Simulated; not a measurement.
# GdAg: the cost of one run

Method: DFT PBE+U (U_eff = 4 eV on Gd 4f), scalar-relativistic, plane waves, PAW.

2 further runs of the same task are left out: 2 set aside as unsound or not needed.

### 1 The structure to begin with

Symmetry: Pm-3m, No. 221, cubic system. Conventional cell: a = 3.660 Å, b = 3.660 Å, c = 3.660 Å, α = 90.00°, β = 90.00°, γ = 90.00°. Gd (site symmetry m-3m) is surrounded by 8 Ag at 3.17 Å. Ag (site symmetry m-3m) is surrounded by 8 Gd at 3.17 Å.

Structure file:

```xyz
2
Lattice="3.6600 0.0000 0.0000 0.0000 3.6600 0.0000 0.0000 0.0000 3.6600" Properties=species:S:1:pos:R:3 pbc="T T T"
Gd    0.0000    0.0000    0.0000
Ag    1.8300    1.8300    1.8300
```

The cell is the measured one, not relaxed. At PBE+U (U_eff = 4 eV on Gd 4f), an earlier run found 1.05 GPa for this cell of 24.514 Å³/atom (8×8×8 mesh), no gap, spin moments in the atoms' spheres Gd 7.12 μB.

### 2 Bands on a fine mesh, Fermi surface

Contents of input.yaml:

```yaml
crystal:
  lattice:
    - [3.6599976112, 0.0, 0.0]
    - [0.0, 3.6599976112, 0.0]
    - [0.0, 0.0, 3.6599976112]
  atoms:
    - { symbol: Gd, position: [0.0, 0.0, 0.0], spin: 7.84 }
    - { symbol: Ag, position: [0.5, 0.5, 0.5] }
basis:
  ecutwfc: 420
  ecutrho_ratio: 4
kpoints:
  mp_grid: { grid: [8, 8, 8] }
hamiltonian:
  xc: pbe
  hubbard: { sites: [{ species: Gd, l: f, u_eff: 4.0 }] }
scf:
  occupations: { method: gaussian, width: 0.05 }
  lower_state_search: "off"
output:
  forces: true
  stress: true
  eigenvalues: true
  populations: true
  hubbard: { sites: [{ species: Gd, l: f }] }
  eigenstates:
    nscf_kmesh: { grid: [16, 16, 16] }
    de_dk: true
    e_range: [-2.5, 2.5]
  write_density: true
  write_potential: true
  elf: true
  volumetric_format: npy
magnetization:
  spin_polarized: true
checkpoint:
  read: start.run
  write: ck
  compress: false
  write_wavefunctions: false
  write_every: 100000
```

It reads its starting density from start.run, saved by an earlier run on this cell.

Command:

```sh
$ dft run input.yaml --threads 4 --pin off --max-ram 9216MiB --backend cpu --events-out ev --progress --plain --runs-dir out
```

**Question.** How long does this run take on 4 threads of Arm Neoverse V1, shared host, and how much memory does it need?

About 7.2 s, with a peak of 0.58 GiB.
